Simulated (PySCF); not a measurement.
# C₂H₄F₂GeO, a complex of two parts: NMR shifts, part 2 of 2

PySCF 2.14.0. Atoms count from 0, parts from 1.

### Step 5. NMR shieldings: 1400 fs

What the job is given:

```
{"job": {"kind": "nmr", "xc": "PBE0", "basis": "pcSseg-1", "pop": false}, "charge": 0, "multiplicity": 1, "parts": [{"atoms": "0-2", "charge": 0, "multiplicity": 1}, {"atoms": "3-9", "charge": 0, "multiplicity": 1}]}
F     -2.362691    -1.466505    -1.365309
Ge    -1.170135    -0.827327    -2.560009
F     -1.099666     0.812834    -1.859225
C      0.376727    -1.142287     0.589929
C      1.156357    -0.149704    -0.101557
O      0.758055    -1.302584    -0.826682
H      0.922146    -1.734482     1.269405
H     -0.673470    -0.983307     0.851824
H      0.611338     0.762951    -0.337333
H      2.221622    -0.107622    -0.005232
```

Level: GIAO PBE0/pcSseg-1 NMR shielding, non-relativistic, gas phase.

Log:

```text
coarse grid: 43448 points
cycle   1  E = -2429.4924240987  dE = -2.281e-01  |g| = 1.261e+00  |ddm| = 2.716e+00
cycle   2  E = -2428.9935149889  dE =  4.989e-01  |g| = 2.144e+00  |ddm| = 1.827e+00
cycle   3  E = -2429.6845796312  dE = -6.911e-01  |g| = 2.357e-01  |ddm| = 1.234e+00
cycle   4  E = -2429.6916920935  dE = -7.112e-03  |g| = 9.000e-02  |ddm| = 1.552e-01
cycle   5  E = -2429.6924575595  dE = -7.655e-04  |g| = 3.507e-02  |ddm| = 5.827e-02
cycle   6  E = -2429.6926583792  dE = -2.008e-04  |g| = 7.187e-03  |ddm| = 2.109e-02
cycle   7  E = -2429.6926661215  dE = -7.742e-06  |g| = 9.939e-04  |ddm| = 5.132e-03
final grid: 91360 points
cycle   8  E = -2429.6927868467  dE =  1.563e-07  |g| = 1.649e-03  |ddm| = 1.681e-03
cycle   9  E = -2429.6927858173  dE =  1.029e-06  |g| = 2.997e-03  |ddm| = 2.385e-03
cycle  10  E = -2429.6927872923  dE = -1.475e-06  |g| = 1.088e-04  |ddm| = 1.547e-03
cycle  11  E = -2429.6927872944  dE = -2.038e-09  |g| = 3.213e-05  |ddm| = 7.814e-05
cycle  12  E = -2429.6927872945  dE = -1.592e-10  |g| = 1.107e-05  |ddm| = 2.403e-05
converged SCF energy = -2429.6927872945

GIAO shielding tensors (ppm)
atom      isotropic    diamagn.    paramagn.     s11        s22        s33       span
  0 F      151.389     480.249    -328.860   -106.169    172.681    387.655    493.824
  1 Ge    1462.125    2752.236   -1290.111   1209.381   1328.050   1848.943    639.562
  2 F      174.526     480.535    -306.009    -52.665    195.177    381.066    433.731
  3 C      143.194     251.709    -108.515     85.419    168.250    175.913     90.494
  4 C      142.805     251.867    -109.063     99.072    155.786    173.557     74.485
  5 O      324.616     395.029     -70.414    149.332    371.711    452.804    303.472
  6 H       29.795      30.091      -0.295     24.315     26.158     38.913     14.597
  7 H       28.273      31.088      -2.815     22.707     28.170     33.943     11.236
  8 H       28.001      31.371      -3.370     21.901     28.103     33.999     12.097
  9 H       29.082      29.967      -0.885     23.133     25.816     38.297     15.165
```

It took 14 s on 1 thread of Arm Neoverse V2, shared host; peak memory 0.78 GiB.

In short: δ C4 44.1, C3 43.7, F0 19.6, F2 -3.6, H8 3.72, H7 3.44 ppm.

### Step 6. NMR shieldings: 1700 fs

What the job is given:

```
{"job": {"kind": "nmr", "xc": "PBE0", "basis": "pcSseg-1", "pop": false}, "charge": 0, "multiplicity": 1, "parts": [{"atoms": "0-2", "charge": 0, "multiplicity": 1}, {"atoms": "3-9", "charge": 0, "multiplicity": 1}]}
F     -2.242391    -1.706030    -2.171987
Ge    -0.996997    -0.514274    -2.611124
F     -1.649671     0.624885    -1.271802
C      0.204508    -1.562594     0.417926
C      1.153484    -0.472393     0.243696
O      0.650861    -1.254408    -0.884383
H      0.494435    -2.530550     0.822038
H     -0.858496    -1.395055     0.718241
H      0.745452     0.568476     0.147852
H      2.223765    -0.696908     0.315041
```

With the program's defaults for keys left out, this is: GIAO PBE0/pcSseg-1 NMR shielding, non-relativistic, gas phase.

Log:

```text
coarse grid: 43448 points
cycle   1  E = -2429.4749900624  dE = -2.881e-01  |g| = 1.283e+00  |ddm| = 2.669e+00
cycle   2  E = -2428.8803513835  dE =  5.946e-01  |g| = 2.275e+00  |ddm| = 1.918e+00
cycle   3  E = -2429.6768059831  dE = -7.965e-01  |g| = 2.654e-01  |ddm| = 1.329e+00
cycle   4  E = -2429.6853842611  dE = -8.578e-03  |g| = 1.193e-01  |ddm| = 1.913e-01
cycle   5  E = -2429.6870405816  dE = -1.656e-03  |g| = 4.722e-02  |ddm| = 7.852e-02
cycle   6  E = -2429.6874008859  dE = -3.603e-04  |g| = 7.213e-03  |ddm| = 2.696e-02
cycle   7  E = -2429.6874088801  dE = -7.994e-06  |g| = 7.580e-04  |ddm| = 5.916e-03
final grid: 91360 points
cycle   8  E = -2429.6874610834  dE = -1.170e-07  |g| = 9.808e-04  |ddm| = 1.569e-03
cycle   9  E = -2429.6874608517  dE =  2.317e-07  |g| = 1.552e-03  |ddm| = 1.304e-03
cycle  10  E = -2429.6874612385  dE = -3.868e-07  |g| = 1.570e-04  |ddm| = 8.184e-04
cycle  11  E = -2429.6874612423  dE = -3.847e-09  |g| = 2.370e-05  |ddm| = 1.018e-04
cycle  12  E = -2429.6874612424  dE = -1.000e-10  |g| = 1.012e-05  |ddm| = 1.914e-05
converged SCF energy = -2429.6874612424

GIAO shielding tensors (ppm)
atom      isotropic    diamagn.    paramagn.     s11        s22        s33       span
  0 F      148.224     479.651    -331.427    -87.599    167.079    365.192    452.791
  1 Ge    1457.375    2752.586   -1295.211   1178.422   1321.614   1872.088    693.666
  2 F      170.215     479.797    -309.582    -41.523    159.721    392.448    433.971
  3 C      138.579     251.066    -112.487     86.239    162.089    167.409     81.170
  4 C      139.950     250.382    -110.432     94.198    156.133    169.518     75.321
  5 O      324.938     395.690     -70.752    168.856    368.870    437.089    268.233
  6 H       28.496      28.727      -0.231     23.262     25.295     36.933     13.672
  7 H       27.339      30.474      -3.134     22.288     27.102     32.628     10.340
  8 H       27.329      29.766      -2.437     21.092     27.454     33.441     12.349
  9 H       28.232      28.267      -0.035     22.230     25.320     37.147     14.917
```

Wall time 14 s (1 thread of Arm Neoverse V2, shared host); peak memory 0.81 GiB.

In short: δ C3 48.3, C4 47.0, F0 22.7, F2 0.7, H8 4.39, H7 4.38 ppm.

### Step 7. NMR shieldings: 2000 fs

What the job is given:

```
{"job": {"kind": "nmr", "xc": "PBE0", "basis": "pcSseg-1", "pop": false}, "charge": 0, "multiplicity": 1, "parts": [{"atoms": "0-2", "charge": 0, "multiplicity": 1}, {"atoms": "3-9", "charge": 0, "multiplicity": 1}]}
F     -2.014538    -1.320613    -1.401061
Ge    -0.672352    -0.627461    -2.570748
F     -0.669478     0.985563    -1.745101
C      0.749426    -2.372658    -0.439836
C      0.887060    -1.033918     0.162793
O      1.259673    -1.267587    -1.185081
H      1.535557    -3.059436    -0.039380
H     -0.238333    -2.775797    -0.827421
H      0.013840    -0.447872     0.444223
H      1.718009    -0.879857     0.929418
```

Method: GIAO PBE0/pcSseg-1 NMR shielding, non-relativistic, gas phase.

Log:

```text
coarse grid: 43448 points
cycle   1  E = -2429.4644627521  dE = -3.058e-01  |g| = 1.285e+00  |ddm| = 2.676e+00
cycle   2  E = -2428.7684236111  dE =  6.960e-01  |g| = 2.396e+00  |ddm| = 2.050e+00
cycle   3  E = -2429.6657091162  dE = -8.973e-01  |g| = 3.004e-01  |ddm| = 1.450e+00
cycle   4  E = -2429.6767636140  dE = -1.105e-02  |g| = 1.399e-01  |ddm| = 2.294e-01
cycle   5  E = -2429.6792010237  dE = -2.437e-03  |g| = 5.386e-02  |ddm| = 9.575e-02
cycle   6  E = -2429.6796592347  dE = -4.582e-04  |g| = 8.088e-03  |ddm| = 3.094e-02
cycle   7  E = -2429.6796696809  dE = -1.045e-05  |g| = 8.466e-04  |ddm| = 6.994e-03
cycle   8  E = -2429.6796698045  dE = -1.235e-07  |g| = 3.817e-04  |ddm| = 8.716e-04
final grid: 91360 points
cycle   9  E = -2429.6796025911  dE = -1.158e-07  |g| = 4.739e-04  |ddm| = 1.137e-03
cycle  10  E = -2429.6796025552  dE =  3.591e-08  |g| = 6.290e-04  |ddm| = 7.424e-04
cycle  11  E = -2429.6796026407  dE = -8.551e-08  |g| = 6.910e-05  |ddm| = 4.219e-04
cycle  12  E = -2429.6796026414  dE = -6.921e-10  |g| = 1.859e-05  |ddm| = 4.268e-05
converged SCF energy = -2429.6796026414

GIAO shielding tensors (ppm)
atom      isotropic    diamagn.    paramagn.     s11        s22        s33       span
  0 F      139.621     479.029    -339.407   -124.317    147.751    395.429    519.747
  1 Ge    1463.831    2752.283   -1288.452   1222.083   1328.401   1841.008    618.924
  2 F      150.974     480.547    -329.573    -67.181    143.275    376.827    444.009
  3 C      141.852     257.934    -116.082     89.676    154.616    181.264     91.588
  4 C      140.036     247.517    -107.481     82.789    157.051    180.268     97.479
  5 O      322.727     395.448     -72.721    155.577    371.032    441.573    285.996
  6 H       28.147      27.539       0.608     22.380     24.642     37.419     15.038
  7 H       26.723      29.016      -2.294     19.700     27.822     32.645     12.945
  8 H       27.731      31.470      -3.738     22.250     28.257     32.687     10.437
  9 H       27.732      28.191      -0.459     22.296     24.258     36.643     14.347
```

Run time: 14 s. Hardware: 1 thread of Arm Neoverse V2, shared host; peak memory 0.78 GiB.

In short: δ C4 46.9, C3 45.1, F0 31.3, F2 20.0, H7 4.99, H8 3.99 ppm.

### Step 8. Comparing the runs: NMR shifts

Shifts (ppm) of some atoms, chosen among heavy atoms and hydrogens apart, with basis size and wall time:

| frame | C4 | H6 | H7 | F0 | F2 | Ge1 | O5 | functions | time |
| --- | --- | --- | --- | --- | --- | --- | --- | --- | --- |
| 500 fs | 46.5 | 3.27 | 2.07 | 39.5 | 10.2 | -122 | 1.3 | 146 | 18 s |
| 800 fs | 41.2 | 1.48 | 4.30 | -5.4 | 28.3 | -148 | 9.6 | 146 | 14 s |
| 1100 fs | 35.3 | 1.86 | 2.68 | -12.5 | 2.5 | -183 | 20.3 | 146 | 14 s |
| 1400 fs | 44.1 | 1.92 | 3.44 | 19.6 | -3.6 | -131 | 11.5 | 146 | 14 s |
| 1700 fs | 47.0 | 3.22 | 4.38 | 22.7 | 0.7 | -126 | 11.1 | 146 | 14 s |
| 2000 fs | 46.9 | 3.57 | 4.99 | 31.3 | 20.0 | -133 | 13.4 | 146 | 14 s |

### Step 9. Summary of results

The summary covers parts 1 to 2.

```
                                         quantity                       value
   ¹³C shifts against TMS (PBE0/pcSseg-1, 500 fs)              46.5, 42.3 ppm
    ¹H shifts against TMS (PBE0/pcSseg-1, 500 fs)  4.53, 3.36, 3.27, 2.07 ppm
 ¹⁹F shifts against CFCl3 (PBE0/pcSseg-1, 500 fs)              39.5, 10.2 ppm
⁷³Ge shifts against GeMe4 (PBE0/pcSseg-1, 500 fs)                    -122 ppm
   ¹⁷O shifts against H2O (PBE0/pcSseg-1, 500 fs)                     1.3 ppm
                        range of the shift of Ge1            -183 to -122 ppm
```

What this shows: Shifts at one fixed geometry are not the observed spectrum, which averages over the motion. In the first frame run (500 fs): The widest tensor belongs to Ge1: span 689 ppm, with a paramagnetic part of -1300 ppm. In ppm, Ge1 moves most: its shift spreads over 61 ppm, from -183 (1100 fs) to -122 (500 fs). Spin-orbit coupling is left out, which matters for shieldings and couplings at and beside the heavy atoms.
